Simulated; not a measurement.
# CH₃FGaN with the probe H2O: a probe moved round a molecule

Aim: map the energy of CH₃FGaN (SMILES F[CH]1[NH][GaH]1) with the probe H2O over two coordinates, and find its wells, ridges and stiffness.

Computed with an electronic-structure code. Level: RKS PBE0-D4/def2-SVPD.

**1. Starting geometry**

SMILES `F[CH]1[NH][GaH]1`, 7 atoms, charge 0, spin multiplicity 1.

Atoms are counted from 1 here; the program's logs count them from 0.

Bond lengths: F1–C2 1.417 Å, C2–N3 1.419 Å, C2–Ga4 1.979 Å, C2–H5 1.109 Å, N3–Ga4 1.858 Å, N3–H6 1.025 Å, Ga4–H7 1.546 Å. Angles: F1–C2–N3 115.1°, F1–C2–Ga4 120.2°, F1–C2–H5 105.5°, N3–C2–Ga4 63.8°, N3–C2–H5 120.7°, Ga4–C2–H5 126.6°, C2–N3–Ga4 72.9°, C2–N3–H6 123.0°, Ga4–N3–H6 163.7°, C2–Ga4–N3 43.3°, C2–Ga4–H7 174.6°, N3–Ga4–H7 132.7°.

Coordinates:

| atom | x (Å) | y (Å) | z (Å) |
| --- | --- | --- | --- |
| F1 | -1.9101 | -0.3096 | 0.0975 |
| C2 | -0.6798 | 0.2172 | -0.3670 |
| N3 | 0.2778 | 0.4890 | 0.6439 |
| Ga4 | 0.9445 | -0.9124 | -0.3769 |
| H5 | -0.9517 | 0.9912 | -1.1129 |
| H6 | 0.1807 | 1.2615 | 1.3112 |
| H7 | 2.1998 | -1.8049 | -0.2413 |

This geometry comes from a loose relaxation at PBE in a small basis, which is not shown.

**4. Setting up the map**

The probe is moved over a plane parallel to the molecule's main plane, 3.81 Å above it (x and y are the axes of that plane, centred on the molecule).

The axes are (1) x of the probe's O atom: 13 values from −4.26 Å; (2) y of the probe's O atom: 9 values from −2.84 Å.

Nothing else is relaxed (molecule and probe rigid, the probe upright with O nearest the plane). Energies count from molecule and probe far apart, each relaxed in its own basis (no counterpoise correction). Points are written as (first, second).

The probe H2O moves over a plane: parallel to the molecule's main plane, 3.81 Å above it. The molecule is turned into the frame of its main axes, as the inputs below show.

(The set-up runs are not shown.)

**5. Grid point (3.55 Å, −0.71 Å)**

The input, input.yaml:

```yaml
crystal:
  periodic: [false, false, false]
  atoms:
    - { symbol: F, position_ang: [1.514097, -0.294959, -0.246018] }
    - { symbol: C, position_ang: [0.366855, 0.01701, 0.481934] }
    - { symbol: "N", position_ang: [-0.502907, 0.940858, -0.147873] }
    - { symbol: Ga, position_ang: [-1.378045, -0.662909, -0.088042] }
    - { symbol: H, position_ang: [0.704495, 0.204822, 1.511918] }
    - { symbol: H, position_ang: [-0.286369, 1.925686, -0.262339] }
    - { symbol: H, position_ang: [-2.712379, -1.232429, -0.585317] }
    - { symbol: O, position_ang: [3.55, -0.71, 3.81] }
    - { symbol: H, position_ang: [2.787097, -0.71, 4.394068] }
    - { symbol: H, position_ang: [4.312903, -0.71, 4.394068] }
basis:
  gaussian: { orbitals: def2-SVPD }
hamiltonian:
  xc: pbe0
  dispersion: d4
output:
  forces: true
```

Run with:

```
> dft run input.yaml --threads 1 --pin off --max-ram 2560MiB --backend cpu --events-out ev --progress --plain --runs-dir out
```

The session goes on with these runs: the other points that were computed.

**Question.** What will these runs give? Wanted: lowest point; highest computed point; largest force on an atom.

The runs gave:

| quantity | value |
| --- | --- |
| lowest point | (−2.13 Å, −0.71 Å), −9.4 kJ/mol |
| highest computed point | (4.26 Å, −1.42 Å), 11.1 kJ/mol above the lowest |
| largest force on an atom (eV/Å) | 0.04 at (−4.26 Å, 2.84 Å) to 0.25 at (0.71 Å, 0.00 Å); 0.16 at the lowest point |
| time for the whole task | 25 min on 1 thread, shared host |

The lowest computed point is at (−2.13 Å, −0.71 Å), −9.4 kJ/mol from molecule and probe far apart, each relaxed in its own basis (no counterpoise correction). The grid is coarse, so the lowest point of the scanned range may lie between grid points; coordinates that were held can hide deeper minima. No other kind of well shows on this grid. The highest computed point, (4.26 Å, −1.42 Å), lies 11.1 kJ/mol above the lowest. Near the minimum the curvatures are about 0.024 and 0.039 eV/Å² along the soft and the stiff direction. No counterpoise correction was made, so wells between separate parts tend to come out somewhat too deep.
